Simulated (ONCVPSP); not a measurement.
# An ONCV potential for tungsten, from input to tests

Task: generate the file, and judge it by its errors in other configurations, its logarithmic derivatives, its ghosts and its cutoff.

Program: ONCVPSP 4.0.1. Reference atom: PW91, fully relativistic, spherical and spin-unpolarised. All values are calculated.

## Step 1: The design

The settings as typed:

* element: tungsten (W, Z = 74)
* type: optimised norm-conserving Vanderbilt (ONCV)
* frozen core: [Kr] 4d10 4f14
* valence charge: 14
* reference configuration: 5s2 5p6 5d4.5 6s1.5
* partial waves: 5s+6s: rc 1.65 bohr, ncon 4, nbas 9, qcut 7.6 1/bohr, 2 projectors; 5p: rc 2.05 bohr, ncon 4, nbas 7, qcut 7.9 1/bohr, 1 projector; 5d: rc 1.65 bohr, ncon 4, nbas 9, qcut 9.8 1/bohr, local
* local potential: the d channel
* core correction: Teter function fitted to the true core (icmod 2), fcfact 0.3

An earlier all-electron run gives the scale for the radii.

All-electron outer shells of the reference configuration (PW91, scalar-relativistic, ld1.x):

| shell | level (eV) | outermost node (bohr) | outermost maximum (bohr) |
| --- | --- | --- | --- |
| 5s | -78.13 | 0.53 | 0.96 |
| 5p | -42.31 | 0.57 | 1.09 |
| 4f | -32.24 | – | 0.43 |
| 6s | -5.47 | 1.28 | 2.67 |
| 5d | -3.92 | 0.63 | 1.50 |
| 6p | -1.29 | 1.54 | 3.84 |

## Step 2: The generation run

Contents of W.dat:

```
# ATOM AND REFERENCE CONFIGURATION
# atsym  z   nc   nv     iexc    psfile
  W 74.00   10    4  -109134      upf
#
#   n    l    f
    1    0    2.00
    2    0    2.00
    2    1    6.00
    3    0    2.00
    3    1    6.00
    3    2   10.00
    4    0    2.00
    4    1    6.00
    4    2   10.00
    4    3   14.00
    5    0    2.00
    5    1    6.00
    5    2    4.50
    6    0    1.50
#
# PSEUDOPOTENTIAL AND OPTIMIZATION
# lmax
    2
#
#   l,   rc,      ep,       ncon, nbas, qcut
    0    1.65    0.00    4    9    7.60
    1    2.05    0.00    4    7    7.90
    2    1.65    0.00    4    9    9.80
#
# LOCAL POTENTIAL
# lloc, lpopt,  rc(5),   dvloc0
    2    5    1.65    0.00
#
# VANDERBILT-KLEINMAN-BYLANDER PROJECTORs
# l, nproj, debl
    0    2    3.50
    1    1    0.30
    2    0    1.20
#
# MODEL CORE CHARGE
# icmod, fcfact, rcfact
    2    0.30    0.85
#
# LOG DERIVATIVE ANALYSIS
# epsh1, epsh2, depsh
   -4.00    5.00    0.02
#
# OUTPUT GRID
# rlmax, drl
    6.00    0.01
#
# TEST CONFIGURATIONS
# ncnf
    4
# nvcnf
#   n    l    f
    4
    5    0    2.00
    5    1    6.00
    5    2    4.00
    6    0    2.00
#
    4
    5    0    2.00
    5    1    6.00
    5    2    4.00
    6    0    1.00
#
    4
    5    0    2.00
    5    1    6.00
    5    2    4.00
    6    0    0.00
#
    4
    5    0    2.00
    5    1    6.00
    5    2    5.00
    6    0    0.00
#
```

On the command line:

```bash
oncvpspr.x < W.dat > W.out
```

The output, W.out (without the consistency checks and plot data):

```text
ONCVPSP  (Optimized Norm-Conservinng Vanderbilt PSeudopotential)
relativistic version 4.0.1

#   n    l    f        energy (Ha)
    1    0    2.00    -2.5505796D+03
    2    0    2.00    -4.3988724D+02
    2    1    6.00    -3.7089714D+02    -4.2062896D+02
    3    0    2.00    -1.0127128D+02
    3    1    6.00    -8.1947316D+01    -9.2700885D+01
    3    2   10.00    -6.5189386D+01    -6.7527589D+01
    4    0    2.00    -2.0859549D+01
    4    1    6.00    -1.4813417D+01    -1.7306422D+01
    4    2   10.00    -8.5219004D+00    -8.9811489D+00
    4    3   14.00    -1.1449769D+00    -1.2272263D+00
    5    0    2.00    -2.8645271D+00
    5    1    6.00    -1.4545878D+00    -1.8144780D+00
    5    2    4.50    -1.3436627D-01    -1.5996842D-01
    6    0    1.50    -2.0121556D-01

Reference configufation results
  iterations    29
  all-electron total energy (Ha)   -1.61674884D+04

Begin loop to  construct optimized pseudo wave functions
and semi-local pseudopoentials for all angular momenta

Calculating optimized projector #   1

 for l=   0

    Fraction of norm inside rc  0.935745
    Optimizing pswf for qcut=   7.61 a_B^-1,  ecut=  28.94 Ha
    Residual kinetic energy error=  3.25D-06 Ha

    Energy error per electron        Cutoff
         Ha          eV             Ha
         0.01000     0.27211       16.41
         0.00100     0.02721       21.14
         0.00010     0.00272       24.61
         0.00001     0.00027       27.32

Calculating optimized projector #   2

 for l=   0

    Fraction of norm inside rc  0.052578
    Optimizing pswf for qcut=   7.61 a_B^-1,  ecut=  28.94 Ha
    Residual kinetic energy error=  2.39D-06 Ha

    Energy error per electron        Cutoff
         Ha          eV             Ha
         0.01000     0.27211       12.98
         0.00100     0.02721       19.00
         0.00010     0.00272       23.47
         0.00001     0.00027       26.85

Calculating optimized projector #   1

 for l=   1

    Fraction of norm inside rc  0.939876
    Optimizing pswf for qcut=   7.91 a_B^-1,  ecut=  31.25 Ha
    Residual kinetic energy error=  4.07D-08 Ha

    Energy error per electron        Cutoff
         Ha          eV             Ha
         0.01000     0.27211        8.36
         0.00100     0.02721       10.72
         0.00010     0.00272       15.17
         0.00001     0.00027       21.83

Calculating optimized projector #   1

 for l=   1

    Fraction of norm inside rc  0.966706
    Optimizing pswf for qcut=   7.91 a_B^-1,  ecut=  31.25 Ha
    Residual kinetic energy error=  2.50D-08 Ha

    Energy error per electron        Cutoff
         Ha          eV             Ha
         0.01000     0.27211       10.75
         0.00100     0.02721       13.93
         0.00010     0.00272       16.71
         0.00001     0.00027       19.18

Calculating optimized projector #   1

 for l=   2

    Fraction of norm inside rc  0.357289
    Optimizing pswf for qcut=   9.79 a_B^-1,  ecut=  47.91 Ha
    Residual kinetic energy error=  4.03D-09 Ha

    Energy error per electron        Cutoff
         Ha          eV             Ha
         0.01000     0.27211       10.23
         0.00100     0.02721       13.69
         0.00010     0.00272       25.83
         0.00001     0.00027       33.60

Calculating optimized projector #   1

 for l=   2

    Fraction of norm inside rc  0.394977
    Optimizing pswf for qcut=   9.79 a_B^-1,  ecut=  47.91 Ha
    Residual kinetic energy error=  5.22D-09 Ha

    Energy error per electron        Cutoff
         Ha          eV             Ha
         0.01000     0.27211       10.90
         0.00100     0.02721       14.41
         0.00010     0.00272       25.35
         0.00001     0.00027       33.77

Construct Vanderbilt / Kleinmman-Bylander projectors

B matrix Hermiticity error, ll=  0  kap= -1
   1   2    3.4970D-04

  Orthonormal projector coefficients  6.2391E+00 -2.0549E-01

 Orthonormal scalar projector coefficients, l =  1
  5.4576E-01 -1.6283E-01

 Orthonormal spin-orbit projector coefficients, l =  1
  6.4103E-01  2.7726E-01

 Orthonormal scalar projector coefficients, l =  2

 Orthonormal spin-orbit projector coefficients, l =  2

Model core correction analysis
  based on d2Exc/dn_idn_j

d2excae - all-electron derivatives

   -2.345692D-02   -1.994223D-02   -7.930600D-03   -1.385231D-03
   -1.994226D-02   -1.934874D-02   -1.037295D-02   -2.113178D-03
   -7.930627D-03   -1.037296D-02   -1.307993D-02   -1.045954D-02
   -1.385222D-03   -2.113101D-03   -1.045835D-02   -1.944690D-02

d2excps - pseudofunction derivatives with no core correction

   -4.496642D-02   -3.574931D-02   -1.260145D-02   -2.895913D-03
   -3.575059D-02   -3.178582D-02   -1.537025D-02   -3.494776D-03
   -1.260180D-02   -1.537036D-02   -1.827037D-02   -1.354318D-02
   -2.896072D-03   -3.494588D-03   -1.354052D-02   -2.458606D-02

rms 2nd derivative error    8.984126E-03

amplitude prefactor, scale prefactor
    4.4397    1.3503

d2excps - pseudofunction derivatives with core correction

   -2.898298D-02   -2.510402D-02   -1.055067D-02   -1.771199D-03
   -2.510407D-02   -2.422117D-02   -1.370143D-02   -2.809831D-03
   -1.055070D-02   -1.370141D-02   -1.772297D-02   -1.344765D-02
   -1.771148D-03   -2.809594D-03   -1.344498D-02   -2.447876D-02

rms 2nd derivative error    3.618076E-03

Pseudoatom total energy  -69.010779

Diagnostic tests using Vanderbilt-Kleinman-Bylander pseudopotentials
  relativistic with J = L +/- 1/2 projectors

   l  kap   rcore       rmatch      e in        delta e    norm test   slope test

   0  -1   1.6517728   1.7019242  -2.8645271  -0.0000004   1.0002491   1.0002415
   0  -1   1.6517728   1.7019242  -0.2012156   0.0000042   1.0000406   1.0000363

   1  -2   2.0609886   2.1235647  -1.4545878  -0.0000006   0.9999979   0.9999990
   1   1   2.0609886   2.1235647  -1.8144780   0.0000006   1.0000034   0.9999949

   2  -3   1.6517728   1.7019242  -0.1343663  -0.0097717   0.9920432   0.8682051
   2   2   1.6517728   1.7019242  -0.1599684   0.0158304   1.0106962   1.2047919

Diagnostic tests using Vanderbilt-Kleinman-Bylander pseudopotentials
  relativistic with scalar and spin-orbit non-local projectors

   l  kap   rcore       rmatch      e in        delta e    norm test   slope test

   0  -1   1.6517728   1.7019242  -2.8645271  -0.0000004   1.0002491   1.0002415
   0  -1   1.6517728   1.7019242  -0.2012156   0.0000042   1.0000406   1.0000363

   1  -2   2.0609886   2.1235647  -1.4545878  -0.0000006   0.9999979   0.9999990
   1   1   2.0609886   2.1235647  -1.8144780   0.0000006   1.0000034   0.9999949

   2  -3   1.6517728   1.7019242  -0.1343663  -0.0097717   0.9920432   0.8682051
   2   2   1.6517728   1.7019242  -0.1599684   0.0158304   1.0106962   1.2047919

Ghost test for J = L + 1/2

 Testing for bound ghosts
   n   l    E NL Schr. Eq   E Basis Diag.   E Cutoff

   1   0       -2.864527       -2.864527    128.54
   2   0       -0.201211       -0.139166    128.54

   2   1       -1.454588       -1.454588     36.97

 Testing for highly-localized positive-energy ghosts
       l    <radius>/rc     E Basis Diag.   E Cutoff

Ghost test for J = L - 1/2

 Testing for bound ghosts
   n   l    E NL Schr. Eq   E Basis Diag.   E Cutoff

   1   0       -2.864527       -2.864527    128.54
   2   0       -0.201211       -0.139166    128.54

   2   1       -1.814477       -1.814477     36.97

 Testing for highly-localized positive-energy ghosts
       l    <radius>/rc     E Basis Diag.   E Cutoff

Test configuration 0

   n   l kap    f        eae           eps        diff
   1   0  -1  2.0000-2550.57956711
   2   0  -1  2.0000 -439.88724273
   2   1  -2  4.0000 -370.89713552
   2   1   1  2.0000 -420.62895649
   3   0  -1  2.0000 -101.27127653
   3   1  -2  4.0000  -81.94731636
   3   1   1  2.0000  -92.70088534
   3   2  -3  6.0000  -65.18938618
   3   2   2  4.0000  -67.52758850
   4   0  -1  2.0000  -20.85954920
   4   1  -2  4.0000  -14.81341709
   4   1   1  2.0000  -17.30642248
   4   2  -3  6.0000   -8.52190042
   4   2   2  4.0000   -8.98114892
   4   3  -4  8.0000   -1.14497692
   4   3   3  6.0000   -1.22722632
   5   0  -1  2.0000   -2.86452710   -2.86452749   -3.96E-07
   5   1  -2  4.0000   -1.45458782   -1.45458840   -5.84E-07
   5   1   1  2.0000   -1.81447804   -1.81447746    5.83E-07
   5   2  -3  2.7000   -0.13436627   -0.14413797   -9.77E-03
   5   2   2  1.8000   -0.15996842   -0.14413797    1.58E-02
   6   0  -1  1.5000   -0.20121556   -0.20121132    4.24E-06

    Total energies and differences
      AE_ref= -1.61674884E+04  AE_tst= -1.61674884E+04  dif=  0.00E+00
      PS_ref= -6.90107788E+01  PS_tst= -6.90107788E+01  dif=  1.42E-13
      PSP excitation error= -1.42E-13

Test configuration 1

   n   l kap    f        eae           eps        diff
   1   0  -1  2.0000-2550.61574739
   2   0  -1  2.0000 -439.92545842
   2   1  -2  4.0000 -370.93532554
   2   1   1  2.0000 -420.66701664
   3   0  -1  2.0000 -101.30905411
   3   1  -2  4.0000  -81.98508786
   3   1   1  2.0000  -92.73867559
   3   2  -3  6.0000  -65.22732773
   3   2   2  4.0000  -67.56554677
   4   0  -1  2.0000  -20.89731618
   4   1  -2  4.0000  -14.85127004
   4   1   1  2.0000  -17.34421363
   4   2  -3  6.0000   -8.55989006
   4   2   2  4.0000   -9.01911163
   4   3  -4  8.0000   -1.18289365
   4   3   3  6.0000   -1.26515683
   5   0  -1  2.0000   -2.90170462   -2.90144209    2.63E-04
   5   1  -2  4.0000   -1.48860832   -1.48868914   -8.08E-05
   5   1   1  2.0000   -1.85009776   -1.85002847    6.93E-05
   5   2  -3  2.4000   -0.15641319   -0.16680054   -1.04E-02
   5   2   2  1.6000   -0.18320384   -0.16680054    1.64E-02
   6   0  -1  2.0000   -0.21211647   -0.21211546    1.01E-06

    Total energies and differences
      AE_ref= -1.61674884E+04  AE_tst= -1.61675139E+04  dif= -2.55E-02
      PS_ref= -6.90107788E+01  PS_tst= -6.90364361E+01  dif= -2.57E-02
      PSP excitation error=  1.99E-04

Test configuration 2

   n   l kap    f        eae           eps        diff
   1   0  -1  2.0000-2550.89347800
   2   0  -1  2.0000 -440.20091712
   2   1  -2  4.0000 -371.21081417
   2   1   1  2.0000 -420.94265932
   3   0  -1  2.0000 -101.58464472
   3   1  -2  4.0000  -82.26068179
   3   1   1  2.0000  -93.01426845
   3   2  -3  6.0000  -65.50278574
   3   2   2  4.0000  -67.84099589
   4   0  -1  2.0000  -21.17298450
   4   1  -2  4.0000  -15.12688593
   4   1   1  2.0000  -17.61986349
   4   2  -3  6.0000   -8.83538553
   4   2   2  4.0000   -9.29462658
   4   3  -4  8.0000   -1.45832459
   4   3   3  6.0000   -1.54058914
   5   0  -1  2.0000   -3.17732058   -3.17782090   -5.00E-04
   5   1  -2  4.0000   -1.76513984   -1.76552321   -3.83E-04
   5   1   1  2.0000   -2.12625461   -2.12669484   -4.40E-04
   5   2  -3  2.4000   -0.42226981   -0.43343860   -1.12E-02
   5   2   2  1.6000   -0.45089005   -0.43343860    1.75E-02
   6   0  -1  1.0000   -0.45021766   -0.45029483   -7.72E-05

    Total energies and differences
      AE_ref= -1.61674884E+04  AE_tst= -1.61671849E+04  dif=  3.04E-01
      PS_ref= -6.90107788E+01  PS_tst= -6.87074050E+01  dif=  3.03E-01
      PSP excitation error=  1.50E-04

Test configuration 3

   n   l kap    f        eae           eps        diff
   1   0  -1  2.0000-2551.21331670
   2   0  -1  2.0000 -440.51769392
   2   1  -2  4.0000 -371.52763837
   2   1   1  2.0000 -421.25970260
   3   0  -1  2.0000 -101.90122390
   3   1  -2  4.0000  -82.57726106
   3   1   1  2.0000  -93.33087018
   3   2  -3  6.0000  -65.81923916
   3   2   2  4.0000  -68.15744811
   4   0  -1  2.0000  -21.48960777
   4   1  -2  4.0000  -15.44345493
   4   1   1  2.0000  -17.93646635
   4   2  -3  6.0000   -9.15180301
   4   2   2  4.0000   -9.61106773
   4   3  -4  8.0000   -1.77450298
   4   3   3  6.0000   -1.85678387
   5   0  -1  2.0000   -3.49303640   -3.49460443   -1.57E-03
   5   1  -2  4.0000   -2.08047787   -2.08124996   -7.72E-04
   5   1   1  2.0000   -2.44192188   -2.44306467   -1.14E-03
   5   2  -3  2.4000   -0.72085631   -0.73272700   -1.19E-02
   5   2   2  1.6000   -0.75161001   -0.73272700    1.89E-02
   6   0  -1  0.0000   -0.71087430   -0.71087430    0.00E+00

    Total energies and differences
      AE_ref= -1.61674884E+04  AE_tst= -1.61666061E+04  dif=  8.82E-01
      PS_ref= -6.90107788E+01  PS_tst= -6.81285865E+01  dif=  8.82E-01
      PSP excitation error=  1.18E-04

Test configuration 4

   n   l kap    f        eae           eps        diff
   1   0  -1  2.0000-2550.80655118
   2   0  -1  2.0000 -440.10960708
   2   1  -2  4.0000 -371.11955837
   2   1   1  2.0000 -420.85168129
   3   0  -1  2.0000 -101.49434275
   3   1  -2  4.0000  -82.17039372
   3   1   1  2.0000  -92.92393571
   3   2  -3  6.0000  -65.41212130
   3   2   2  4.0000  -67.75029356
   4   0  -1  2.0000  -21.08271832
   4   1  -2  4.0000  -15.03643161
   4   1   1  2.0000  -17.52954436
   4   2  -3  6.0000   -8.74463375
   4   2   2  4.0000   -9.20393347
   4   3  -4  8.0000   -1.36775176
   4   3   3  6.0000   -1.44998416
   5   0  -1  2.0000   -3.08844083   -3.08958270   -1.14E-03
   5   1  -2  4.0000   -1.68335487   -1.68365136   -2.96E-04
   5   1   1  2.0000   -2.04088059   -2.04154929   -6.69E-04
   5   2  -3  3.0000   -0.36514902   -0.37522061   -1.01E-02
   5   2   2  2.0000   -0.39154141   -0.37522061    1.63E-02
   6   0  -1  0.0000   -0.41759553   -0.41759553    0.00E+00

    Total energies and differences
      AE_ref= -1.61674884E+04  AE_tst= -1.61671553E+04  dif=  3.33E-01
      PS_ref= -6.90107788E+01  PS_tst= -6.86773496E+01  dif=  3.33E-01
      PSP excitation error= -3.54E-04
```

Wall time 6.5 s (1 thread, shared host).

Densities times 4π (e/bohr³); a dash where the program caps the true core:

```
r (bohr)  pseudo valence  true core  model core
   0.103           1.856          –       44.08
   0.308           4.755          –       37.42
   0.513           8.615          –       26.83
   0.718           10.81      53.85       16.06
   0.923           10.13      11.98       7.862
   1.128           7.558      3.131       3.036
   1.332           4.826     0.9588      0.8712
   1.538           2.832     0.3218      0.1576
   1.743           1.653     0.1161     0.01156
   1.948           1.004    0.04398   9.037e-05
   2.153          0.6458    0.01727   0.0009332
   2.358          0.4377   0.006994   0.0002528
   2.562           0.309   0.002917    2.25e-07
```

## Step 3: Transferability, from the output's test configurations

The tests as a table, with energies relative to 5s2 5p6 5d4.5 6s1.5.

| valence configuration | charge | ΔE all-electron (eV) | error AE − PS (meV) |
| --- | --- | --- | --- |
| 5s2 5p6 5d4 6s2 | 0 | -0.693 | +5.4 |
| 5s2 5p6 5d4 6s1 | +1 | 8.259 | +4.1 |
| 5s2 5p6 5d4 6s0 | +2 | 24.009 | +3.2 |
| 5s2 5p6 5d5 6s0 | +1 | 9.063 | -9.6 |

## Step 4: Does it scatter like the atom?

Taken from the files of the generation run. The phase is arctan(r·R′/R) of the radial function R, unwrapped, with energies in Ha. A pole is an energy at which the radial function vanishes at the test radius. The pseudo phase is shifted by a multiple of π to meet the all-electron one at the reference energy. Levels narrower than the energy grid can be missing from the poles. 

| channel | radius (bohr) | reference (Ha) | poles AE | poles PS | window around the reference with phases within 0.05 rad (Ha) | largest difference near zero (rad) |
| --- | --- | --- | --- | --- | --- | --- |
| s | 1.67 | -0.20 | -2.33 | -2.33 | the whole range | 0.000 |
| p3/2 | 2.09 | -1.45 | -1.17, 4.57 | -1.17, 3.88 | below 0.8 | 0.005 |
| p1/2 | 2.09 | -1.81 | -1.63, 4.00 | -1.63, 3.34 | below -0.1 | 0.176 |
| d5/2 | 1.67 | -0.13 | 2.01 | 1.91 | below 3.8 | 0.033 |
| d3/2 | 1.67 | -0.16 | 1.87 | 1.91 | -0.4 to 4.4 | 0.048 |

Phases (rad) along the scan:

```
E (Ha)  p1/2 AE  p1/2 PS  p3/2 AE  p3/2 PS
 -3.98    1.329    1.328    1.330    1.331
 -3.50    1.296    1.295    1.299    1.300
 -3.02    1.240    1.239    1.250    1.251
 -2.54    1.107    1.103    1.156    1.157
 -2.06   -0.071   -0.083    0.842    0.845
 -1.58   -1.603   -1.604   -1.057   -1.057
 -1.10   -1.786   -1.792   -1.606   -1.606
 -0.62   -1.917   -1.932   -1.766   -1.764
 -0.14   -2.107   -2.153   -1.902   -1.901
  0.34   -2.530   -2.707   -2.113   -2.118
  0.82   -3.471   -3.755   -2.615   -2.660
  1.30   -4.142   -4.279   -3.632   -3.732
  1.78   -4.401   -4.479   -4.208   -4.270
  2.26   -4.525   -4.583   -4.427   -4.472
  2.74   -4.599   -4.649   -4.536   -4.575
  3.22   -4.650   -4.700   -4.602   -4.643
  3.70   -4.690   -4.746   -4.649   -4.695
  4.18   -4.725   -4.794   -4.686   -4.742
  4.66   -4.758   -4.854   -4.718   -4.794
```

## Step 5: Convergence and ghost test

Read off the output, the cutoffs (Ha) at which the residual kinetic energy of the hardest occupied pseudo-wave falls to 1 and 0.1 mHa per electron: 21 Ha and 26 Ha.

The program's own ghost test: no bound ghost flagged; no localised positive-energy state flagged.

Cutoff (Ha) at which the first wave of each channel reaches a given error (Ha per electron):

```
  error     s     p     d
1.0e-02  16.4   8.4  10.2
3.2e-03  18.8   9.6  11.9
1.0e-03  21.1  10.7  13.7
3.2e-04  22.8  11.8  16.4
1.0e-04  24.6  15.2  25.8
3.2e-05  25.9  19.5  30.1
1.0e-05  27.3  21.8  33.6
```

## Step 6: Results

| quantity | value |
| --- | --- |
| cutoffs for 1 and 0.1 mHa per electron, occupied waves | 21 Ha and 26 Ha |
| bound ghosts | none found |
| GHOST(+) flags | none at low energy |
| largest miss of a reference level | 430 meV (5d) |
| largest test error (AE − PS) | -9.6 meV, for 5s2 5p6 5d5 6s0 |
| largest phase difference near zero energy, channels read | 0.176 rad |
| rms error of d²Exc/dn², without and with the model core | 8.98 and 3.62 mHa |

**Reading.** Already in the reference configuration the 5d level is off by 430 meV: its channel is the local one, which carries no spin-orbit splitting. The worst unpolarised test, 5s2 5p6 5d5 6s0, is off by 9.6 meV on 9.1 eV; by total energies transferability rates as good. The potential is of middling hardness: the looser tolerance needs 21 Ha. The program's ghost test flags no bound state. Near zero energy the largest phase difference among the channels read is 0.18 rad, in the p1/2 channel. 
